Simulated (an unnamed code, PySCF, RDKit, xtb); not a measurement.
# CH5AlOS: a search for the lowest isomer

Task: start from the formula CH5AlOS, draw up candidate structures, narrow them down in stages, and characterise the one that lies lowest at 298.15 K.

The funnel: GFN2-xTB relaxations, single points with a density functional, relaxations at r2SCAN-D4/def2-SVP, harmonic vibrations, and a last energy at a higher level. All values are calculated.

4 further runs of the same task are left out: 4 set aside as unsound or not needed.

### 1 Candidates

A program enumerates the bonding patterns with one Lewis structure each (two rings at most, one unusual centre or charged pair), with their diastereomers. O–O, O–halogen and N–halogen bonds and N–N–N chains are not drawn. That gives 61 candidates.

c003 [SH][Al@@H-]1[CH2][OH+]1; c011 O/C=[S+]/[AlH3-]; c012 [OH][Al@@H-]1[CH2][SH+]1; c022 [CH3][AlH][SH]=O; c033 [CH2]1O[SH+][AlH2-]1; c035 C[S@H](O)[Al]; c037 OS[CH2][AlH2]; c084 [AlH3-][O+]1CS1; c112 S[O+]1[CH2][AlH2-]1; c158 OC[S][AlH2]; c206 O/C=[S+]\[AlH3-]; c207 O[C@@H]1[AlH2-][SH+]1; c241 [AlH3-][OH+]C=S; c250 [CH3][Al@@H-]1[OH+][S]1; c251 O[CH2][AlH][SH]; c271 O=C[SH+][AlH3-]; c289 O/[SH]=[CH]/[AlH2]; c292 S[C@@H]1[OH+][AlH2-]1; c420 [SH2+][Al@@H-]1[CH2][O]1; c442 [CH3][AlH][S]O; c467 C1[OH+][AlH2-][S]1; c485 [AlH2][CH2]OS; c504 [AlH3-]/[O+]=C\S; c510 C[S@H](O)[Al] (triplet); c520 C=[S@](O)[AlH2]; c523 C[O+]1[AlH2-][S]1; c548 [AlH2][S@@H]1CO1; c554 O[C@H]([AlH2])S; c568 [OH][AlH][CH2]S; c571 CO[S][AlH2]; c586 [CH3][AlH][O]S; c587 C#[S@H](O)[AlH2]; c588 [CH3][Al@@H-]1[O][SH+]1; c592 [AlH3-][S@+]1CO1; c671 [AlH2][O]CS; c691 O/C=[SH]\[AlH2]; c706 O=[SH][CH2][AlH2]; c711 C[S@+]1[O][AlH2-]1; c720 C=[O+][AlH2-][SH]; c726 [OH2+][AlH2-][CH]=S; and 21 more.

Candidates are built by distance geometry, with a force field where one applies, in up to four conformers (letters a to d). 10 starts with atoms placed at random are added, to find patterns that the rules miss.

### 2 Search with GFN2-xTB

All 89 starts are relaxed the same way. One of them, c998a (enumerated, embedded by distance geometry and UFF), in full:

File start.xyz:

```xyz
9
c998a
C      0.669934    -1.678058     0.149969
Al     2.389152    -2.685667     0.349091
O      0.268214    -1.941613    -2.465596
S      0.390141    -0.778182    -1.187674
H     -0.595423    -2.425234    -2.224553
H     -0.814048    -0.278016    -1.045627
H     -0.046476    -1.702691     0.929268
H      3.498082    -2.633086    -0.822276
H      2.667023    -3.546810     1.643271
```

Launch:

```sh
$ xtb start.xyz --gfn 2 --opt
```

The program printed (excerpt; [...] marks lines left out):

```text
* xtb version 6.7.1
[...]
          :  # basis functions                  33          :
[...]
          :  # electrons                        24          :
[...]
          :  Hamiltonian                  GFN2-xTB          :
[...]
          :  net charge                          0          :
          :  unpaired electrons                  0          :
[...]
   *** convergence criteria satisfied after 13 iterations ***
[...]
   *** GEOMETRY OPTIMIZATION CONVERGED AFTER 30 ITERATIONS ***
[...]
   *** convergence criteria satisfied after 3 iterations ***
[...]
         ::                     SUMMARY                     ::
         :::::::::::::::::::::::::::::::::::::::::::::::::::::
         :: total energy             -12.967367117226 Eh    ::
         :: gradient norm              0.000708743176 Eh/a0 ::
         :: HOMO-LUMO gap              3.136419657818 eV    ::
         ::.................................................::
         :: SCC energy               -13.055333500445 Eh    ::
         :: -> isotropic ES            0.060292834150 Eh    ::
         :: -> anisotropic ES          0.004238081706 Eh    ::
         :: -> anisotropic XC         -0.009306123535 Eh    ::
         :: -> dispersion             -0.005413936203 Eh    ::
         :: repulsion energy           0.087966383219 Eh    ::
         :: add. restraining           0.000000000000 Eh    ::
         :: total charge               0.000000000000 e     ::
         :::::::::::::::::::::::::::::::::::::::::::::::::::::
[...]
        12        2.0000           -0.3651089              -9.9351 (HOMO)
        13                         -0.2498476              -6.7987 (LUMO)
[...]
          | TOTAL ENERGY              -12.967367117226 Eh   |
          | GRADIENT NORM               0.000708743176 Eh/α |
          | HOMO-LUMO GAP               3.136419657818 eV   |
           -------------------------------------------------
[...]
```

### 3 The minima found

89 of the 89 relaxations converged; 28 ended on a minimum already found. 61 distinct structures remain, the lowest 22 here:

```
label             start              SMILES after     spin  energy (kcal/mol)           note
c873b             drawn             C[S][AlH][OH]  singlet                0.0               
c749a             drawn             C[O][AlH][SH]  singlet                1.1               
c873a             drawn             C[S][AlH][OH]  singlet                2.3               
c947a             drawn       [CH3][Al]([OH])[SH]  singlet                5.5               
c671b             drawn               [AlH2][O]CS  singlet               21.1               
c548a             drawn        C1[O][AlH2-][SH+]1  singlet               23.1  bonds changed
c671a             drawn               [AlH2][O]CS  singlet               24.1               
 c124  random and drawn  [OH][Al@@H-]1[CH2][SH+]1  singlet               26.8               
 c172  random and drawn  [OH][Al@@H-]1[CH2][SH+]1  singlet               26.8               
c861b             drawn               CS[O][AlH2]  singlet               28.6  bonds changed
c037b             drawn         C=[S+][AlH2-][OH]  singlet               32.6  bonds changed
c838b             drawn         C=[S+][AlH2-][OH]  singlet               32.6               
c158a             drawn        C1[OH+][AlH2-][S]1  singlet               34.1  bonds changed
c831a             drawn         C=[S+][AlH2-][OH]  singlet               34.6  bonds changed
c900a             drawn        C[S@+]1[O][AlH2-]1  singlet               37.1  bonds changed
c918a             drawn       [CH3][SH][AlH][O] ‡  singlet               41.0  bonds changed
c861a             drawn            [CH3][AlH][O]S  singlet               42.2  bonds changed
c720a             drawn         C=[O+][AlH2-][SH]  singlet               42.5               
c523a             drawn         C[O+]1[AlH2-][S]1  singlet               43.9               
c504a             drawn          [AlH3-]/[O+]=C\S  singlet               47.3               
c251b             drawn  [SH][Al@@H-]1[CH2][OH+]1  singlet               48.4  bonds changed
c251a             drawn  [SH][Al@@H-]1[CH2][OH+]1  singlet               48.6  bonds changed
```

‡ marks the bonded skeleton alone, with all bonds drawn single: no Lewis structure was assigned that passes a check against the bond lengths.

GFN2-xTB has no spin polarisation, so it can't rank spin states and is rough for open shells.

### 4 Screening with a density functional

A choice of the minima (the low ones first, few conformers of a pattern, up to a cap) and the lowest that fell apart get a single point at r2SCAN-D4/def2-SVP on the tight-binding geometry, and one at HF/STO-3G for comparison. The lowest singlets are also tried as triplets at the same geometry (label ending in t). Within 40 kcal/mol but not screened, among others: c831a. The first, c873b:

File input.yaml:

```yaml
crystal:
  periodic: [false, false, false]
  atoms:
    - {symbol: C, position_ang: [-1.854685, 1.946068, -1.936220]}
    - {symbol: Al, position_ang: [-1.293456, 0.694911, 0.784178]}
    - {symbol: O, position_ang: [-1.583146, 0.146209, 2.295624]}
    - {symbol: S, position_ang: [-2.884792, 1.558509, -0.469856]}
    - {symbol: H, position_ang: [-0.824396, 1.622155, -1.772587]}
    - {symbol: H, position_ang: [-2.276508, 1.428334, -2.791951]}
    - {symbol: H, position_ang: [-1.885658, 3.018421, -2.100747]}
    - {symbol: H, position_ang: [0.101666, 0.621086, 0.180065]}
    - {symbol: H, position_ang: [-1.750653, -0.181934, 3.167999]}
basis:
  gaussian:
    orbitals: def2-SVP
hamiltonian:
  xc: {name: r2SCAN}
  dispersion: d4
scf:
  lower_state_search: off
```

Launch:

```sh
$ dft run input.yaml --threads 1 --pin off --max-ram 2610MiB --events-out events.jsonl --progress --plain --runs-dir runs
```

The program printed (excerpt; [...] marks lines left out):

```text
Warning: RAYON_NUM_THREADS=1 ignored (pool sized by the plan → 1); use --threads N
Functional definition: r2SCAN
  name "r2SCAN"
[...]
989 factors; their error is unknown
[...]
mean field -20589.03803760 eV, -756.6331921304 hartree, gradient 3.2e-6 eV, S^2 0.000000; 0 other end points of the search recorded, 0 dependent functions left out
reference -20589.03804893 eV, -756.6331925469 hartree; 24, 24 occupied and 65, 65 virtual orbitals, 989 factors
Total energy: -20589.07899872 eV, -756.6346974239 hartree
Checks for a lower state left out: stability, starts, cluster_reference, orbital_swaps, neighbouring_geometries, increment
```

It took 10 s on 1 thread of Intel Xeon at 2.50GHz (Skylake/Cascade Lake), shared host.

Relative energies in kcal/mol, each column from its lowest structure that stays in one piece:

```
 label                    SMILES     spin  GFN2-xTB  HF/STO-3G  r2SCAN-D4/def2-SVP
 c947a       [CH3][Al]([OH])[SH]  singlet       5.5        0.0                 0.0
 c873b             C[S][AlH][OH]  singlet       0.0       13.5                17.3
 c873a             C[S][AlH][OH]  singlet       2.3       13.4                17.3
 c749a             C[O][AlH][SH]  singlet       1.1        6.9                21.5
  c172  [OH][Al@@H-]1[CH2][SH+]1  singlet      26.8       44.9                42.2
  c124  [OH][Al@@H-]1[CH2][SH+]1  singlet      26.8       45.1                42.6
 c548a        C1[O][AlH2-][SH+]1  singlet      23.1       22.1                55.0
 c158a        C1[OH+][AlH2-][S]1  singlet      34.1        7.6                55.9
 c671b               [AlH2][O]CS  singlet      21.1       36.0                59.5
 c671a               [AlH2][O]CS  singlet      24.1       38.5                62.9
 c035a      [CH3][S][Al].[OH2] ‡  singlet     101.0       72.5                69.2
 c900a        C[S@+]1[O][AlH2-]1  singlet      37.1       32.2                69.2
 c838b         C=[S+][AlH2-][OH]  singlet      32.6       85.3                70.5
 c037b         C=[S+][AlH2-][OH]  singlet      32.6       88.3                72.0
 c861b               CS[O][AlH2]  singlet      28.6       45.0                73.3
c947at       [CH3][Al]([OH])[SH]  triplet         –          –               133.1
c873bt             C[S][AlH][OH]  triplet         –          –               135.4
```

‡ marks the bonded skeleton alone, with all bonds drawn single: no Lewis structure was assigned that passes a check against the bond lengths.

Measured from c947a, GFN2-xTB misplaces c861b by 50 kcal/mol against r2SCAN-D4/def2-SVP, so minima dropped on its energies alone could hide the lowest isomer.

### 5 Refinement at r2SCAN-D4/def2-SVP

3 candidates are relaxed at r2SCAN-D4/def2-SVP (chosen among the lowest in one piece). The first, c947a:

File input.yaml:

```yaml
crystal:
  periodic: [false, false, false]
  atoms:
    - {symbol: C, position_ang: [0.848001, -1.244356, -1.683447]}
    - {symbol: Al, position_ang: [0.837968, -2.224581, 0.047436]}
    - {symbol: O, position_ang: [-0.370601, -2.092940, 1.147110]}
    - {symbol: S, position_ang: [2.486779, -3.591309, 0.589205]}
    - {symbol: H, position_ang: [0.620562, -0.190336, -1.515081]}
    - {symbol: H, position_ang: [1.795511, -1.298979, -2.222090]}
    - {symbol: H, position_ang: [0.071544, -1.626443, -2.348066]}
    - {symbol: H, position_ang: [-1.042252, -2.058242, 1.812856]}
    - {symbol: H, position_ang: [3.150205, -3.360100, -0.536305]}
basis:
  gaussian:
    orbitals: def2-SVP
hamiltonian:
  xc: {name: r2SCAN}
  dispersion: d4
scf:
  lower_state_search: off
relax:
  f_tol: 0.003
```

Launch:

```sh
$ dft run input.yaml --threads 1 --pin off --max-ram 2610MiB --events-out events.jsonl --progress --plain --runs-dir runs
```

The program printed (excerpt; [...] marks lines left out):

```text
Warning: RAYON_NUM_THREADS=1 ignored (pool sized by the plan → 1); use --threads N
[...]
[... 2 set-up lines as earlier in the session ...]
[...]
989 factors; their error is unknown
[...]
mean field -20589.78807263 eV, -756.6607554096 hartree, gradient 2.1e-6 eV, S^2 0.000000; 0 other end points of the search recorded, 0 dependent functions left out
[...]
reference -20589.78808350 eV, -756.6607558089 hartree; 24, 24 occupied and 65, 65 virtual orbitals, 989 factors
[...]
Atom 5 at     1.872269    -0.975713    -2.020883 Å, force     0.000096     0.000702     0.000611 eV/Å
Atom 6 at     0.388633    -1.825634    -2.484782 Å, force     0.000913    -0.000179    -0.000136 eV/Å
Atom 7 at    -0.632269    -2.222222     1.949031 Å, force     0.000090     0.000290     0.000156 eV/Å
Atom 8 at     3.007941    -3.527221    -0.539765 Å, force    -0.000392    -0.000230    -0.000191 eV/Å
Dipole moment:     0.008537     0.057466    -0.126131 e Å
Checks for a lower state left out: stability, starts, cluster_reference, orbital_swaps, neighbouring_geometries, increment
```

Run time: 4.8 min. Hardware: 1 thread of Intel Xeon at 2.50GHz (Skylake/Cascade Lake), shared host.

Energy change by step (eV): 0.0000, -0.0379, -0.0441, -0.0537, -0.0642, -0.0002, -0.0903, -0.1163, -0.1394, -0.1413, -0.1407, -0.1415, -0.1415, -0.1415, -0.1415, -0.1416, -0.1416, -0.1416, -0.1416, -0.1417, -0.1418, -0.1419, -0.1277, -0.1419, -0.1419, -0.1417, -0.1421, -0.1421, -0.1422, -0.1422.

After the run. Bond lengths: C1–Al2 1.940 Å, Al2–O3 1.703 Å, Al2–S4 2.199 Å, C1–H5 1.102 Å, C1–H6 1.102 Å, C1–H7 1.104 Å, O3–H8 0.960 Å, S4–H9 1.352 Å. Some angles: C1–Al2–O3 118.6°, C1–Al2–S4 123.4°, O3–Al2–S4 118.0°, Al2–C1–H5 110.7°, Al2–C1–H6 113.2°, Al2–C1–H7 110.7°, Al2–O3–H8 128.0°, Al2–S4–H9 93.6°, H5–C1–H6 108.1°, H5–C1–H7 107.1°.

### 6 After refinement

```
label     spin  r2SCAN-D4/def2-SVP (kcal/mol)  r2SCAN-D4/def2-SVP, relaxed (kcal/mol)     time
c947a  singlet                            0.0                                     0.0  4.8 min
c873a  singlet                           17.3                                    17.0  2.2 min
c873b  singlet                           17.3                                    17.1  2.1 min
```

c947a: Bond lengths: C1–Al2 1.940 Å, Al2–O3 1.703 Å, Al2–S4 2.199 Å, C1–H5 1.102 Å, C1–H6 1.102 Å, C1–H7 1.104 Å, O3–H8 0.960 Å, S4–H9 1.352 Å. Some angles: C1–Al2–O3 118.6°, C1–Al2–S4 123.4°, O3–Al2–S4 118.0°, Al2–C1–H5 110.7°, Al2–C1–H6 113.2°, Al2–C1–H7 110.7°, Al2–O3–H8 128.0°, Al2–S4–H9 93.6°, H5–C1–H6 108.1°, H5–C1–H7 107.1°.

c873a: Bond lengths: Al2–O3 1.707 Å, C1–S4 1.843 Å, Al2–S4 2.172 Å, C1–H5 1.099 Å, C1–H6 1.099 Å, C1–H7 1.098 Å, Al2–H8 1.580 Å, O3–H9 0.960 Å. Some angles: O3–Al2–S4 115.2°, C1–S4–Al2 101.5°, Al2–O3–H9 127.2°, O3–Al2–H8 123.8°, S4–Al2–H8 121.0°, S4–C1–H5 108.4°, S4–C1–H6 108.4°, S4–C1–H7 111.5°, H5–C1–H6 109.2°, H5–C1–H7 109.6°.

c873b: Bond lengths: Al2–O3 1.699 Å, C1–S4 1.839 Å, Al2–S4 2.182 Å, C1–H5 1.100 Å, C1–H6 1.099 Å, C1–H7 1.099 Å, Al2–H8 1.577 Å, O3–H9 0.960 Å. Some angles: O3–Al2–S4 121.0°, C1–S4–Al2 101.1°, Al2–O3–H9 129.2°, O3–Al2–H8 118.1°, S4–Al2–H8 120.9°, S4–C1–H5 112.3°, S4–C1–H6 108.7°, S4–C1–H7 108.7°, H5–C1–H6 109.0°, H5–C1–H7 108.9°.

### 7 Harmonic analysis of the finalists

The lowest few in one piece go on as finalists. Harmonic vibrations at r2SCAN-D4/def2-SVP test each finalist and give the zero-point energy and the thermal terms. The first, c947a:

File input.yaml:

```yaml
crystal:
  periodic: [false, false, false]
  atoms:
    - {symbol: C, position_ang: [0.849967, -1.217368, -1.687330]}
    - {symbol: Al, position_ang: [0.803119, -2.158787, 0.007998]}
    - {symbol: O, position_ang: [-0.467052, -1.823665, 1.091217]}
    - {symbol: S, position_ang: [2.296409, -3.659874, 0.602342]}
    - {symbol: H, position_ang: [0.278700, -0.276802, -1.626209]}
    - {symbol: H, position_ang: [1.872269, -0.975713, -2.020883]}
    - {symbol: H, position_ang: [0.388633, -1.825634, -2.484782]}
    - {symbol: H, position_ang: [-0.632269, -2.222222, 1.949031]}
    - {symbol: H, position_ang: [3.007941, -3.527221, -0.539765]}
basis:
  gaussian:
    orbitals: def2-SVP
hamiltonian:
  xc: {name: r2SCAN}
  dispersion: d4
scf:
  lower_state_search: off
phonons: {}
```

Launch:

```sh
$ dft run input.yaml --threads 1 --pin off --max-ram 2610MiB --events-out events.jsonl --progress --plain --runs-dir runs
```

The program printed (excerpt; [...] marks lines left out):

```text
Warning: RAYON_NUM_THREADS=1 ignored (pool sized by the plan → 1); use --threads N
[... 2 set-up lines as earlier in the session ...]
[...]
989 factors; their error is unknown
[...]
mean field -20589.93077035 eV, -756.6659994540 hartree, gradient 2.0e-6 eV, S^2 0.000000; 0 other end points of the search recorded, 0 dependent functions left out
[...]
reference -20589.93078105 eV, -756.6659998474 hartree; 24, 24 occupied and 65, 65 virtual orbitals, 989 factors
[...]
Atom 7 at    -0.632269    -2.222222     1.949031 Å, force     0.000096     0.000302     0.000155 eV/Å
Atom 8 at     3.007941    -3.527221    -0.539765 Å, force    -0.000400    -0.000222    -0.000171 eV/Å
Dipole moment:     0.008539     0.057465    -0.126131 e Å
Vibrations: 18.95 148.10 198.45 200.42 228.61 367.60 438.45 531.66 603.03 643.96 679.11 698.82 891.70 1203.89 1422.53 1424.14 2698.29 3029.58 3125.95 3142.99 3948.04 cm⁻¹, zero-point energy 1.589742 eV
Checks for a lower state left out: stability, starts, cluster_reference, orbital_swaps, neighbouring_geometries, increment
```

Run time: 4.7 min. Hardware: 1 thread of Intel Xeon at 2.50GHz (Skylake/Cascade Lake), shared host.

### 8 Thermal terms of the finalists

At 298.15 K and 1 atm, ideal gas, rigid rotor and harmonic oscillator:

```
label               SMILES     spin  point group  lowest mode (cm⁻¹)  zero-point (kcal/mol)  G − E (kcal/mol)
c947a  [CH3][Al]([OH])[SH]  singlet           C1                  19                   36.7              15.9
c873a        C[S][AlH][OH]  singlet           Cs                  86                   37.4              18.1
c873b        C[S][AlH][OH]  singlet           Cs                  62                   37.3              17.7
```

Chiral structures get −RT ln 2 for their mirror image.

### 9 Last filter: a higher level

Single points at CCSD(T)/def2-SVP + MP2/def2-TZVPP - MP2/def2-SVP on the refined geometries decide the order.

c947a, CCSD(T)/def2-SVP:

input.yaml: that of step 7 with these lines changed.

```diff
@@ -13,9 +13,3 @@
 basis:
-  gaussian:
-    orbitals: def2-SVP
-hamiltonian:
-  xc: {name: r2SCAN}
-  dispersion: d4
-scf:
-  lower_state_search: off
-phonons: {}
+  gaussian: {orbitals: def2-SVP}
+correlation: {method: ccsd_t, frozen_orbitals: {H: 0, S: 5, O: 1, C: 1, Al: 5}}
```

Launch:

```sh
$ dft run input.yaml --threads 1 --pin off --max-ram 2610MiB --events-out events.jsonl --progress --plain --runs-dir runs
```

The program printed (excerpt; [...] marks lines left out):

```text
Warning: RAYON_NUM_THREADS=1 ignored (pool sized by the plan → 1); use --threads N
Functional definition: HF
  name "HF"
[...]
856 factors; integrals over basis functions are off by at most 1.2e-3 eV
[...]
mean field -20542.30225179 eV, -754.9156836808 hartree, gradient 2.2e-6 eV, S^2 0.000000; 0 other end points of the search recorded, 0 dependent functions left out
12 core orbitals not correlated: weight in the atoms' cores, before any rotation towards them, 1.000 or more for the frozen orbitals, at most 0.000 for the correlated occupied ones
reference -20542.30225179 eV, -754.9156836808 hartree; 12, 12 occupied and 65, 65 virtual orbitals, 856 factors
second order -14.31846793 eV of doubles, -0.00000000 eV of singles
cycle   1  -15.03711830 eV  change   -7.2e-1 eV  update   8.5e-2
[...]
cycle   9  -15.47437822 eV  change   -8.8e-6 eV  update   1.4e-5
perturbative correction -0.37909594 eV, -0.0139315189 hartree
Total energy: -20558.15572596 eV, -755.4982881106 hartree
```

It took 14 s on 1 thread of Intel Xeon at 2.50GHz (Skylake/Cascade Lake), shared host.

### 10 c947a at MP2/def2-TZVPP

input.yaml: that of step 9 with these lines changed.

```diff
@@ -13,3 +13,6 @@
 basis:
-  gaussian: {orbitals: def2-SVP}
-correlation: {method: ccsd_t, frozen_orbitals: {H: 0, S: 5, O: 1, C: 1, Al: 5}}
+  gaussian:
+    orbitals: def2-TZVPP
+correlation:
+  method: mp2
+  frozen_orbitals: {H: 0, S: 5, O: 1, C: 1, Al: 5}
```

Launch:

```sh
$ dft run input.yaml --threads 1 --pin off --max-ram 2610MiB --events-out events.jsonl --progress --plain --runs-dir runs
```

The program printed (excerpt; [...] marks lines left out):

```text
Warning: RAYON_NUM_THREADS=1 ignored (pool sized by the plan → 1); use --threads N
[... 2 set-up lines as earlier in the session ...]
[...]
1259 factors; integrals over basis functions are off by at most 1.2e-3 eV
[...]
mean field -20552.28928622 eV, -755.2827004265 hartree, gradient 2.4e-6 eV, S^2 0.000000; 0 other end points of the search recorded, 0 dependent functions left out
12 core orbitals not correlated: weight in the atoms' cores, before any rotation towards them, 1.000 or more for the frozen orbitals, at most 0.000 for the correlated occupied ones
reference -20552.28928622 eV, -755.2827004265 hartree; 12, 12 occupied and 192, 192 virtual orbitals, 1259 factors
second order -18.40709026 eV of doubles, -0.00000000 eV of singles
Total energy: -20570.69637648 eV, -755.9591485168 hartree
```

It took 16 s on 1 thread of Intel Xeon at 2.50GHz (Skylake/Cascade Lake), shared host.

[end of part 1 of 2]
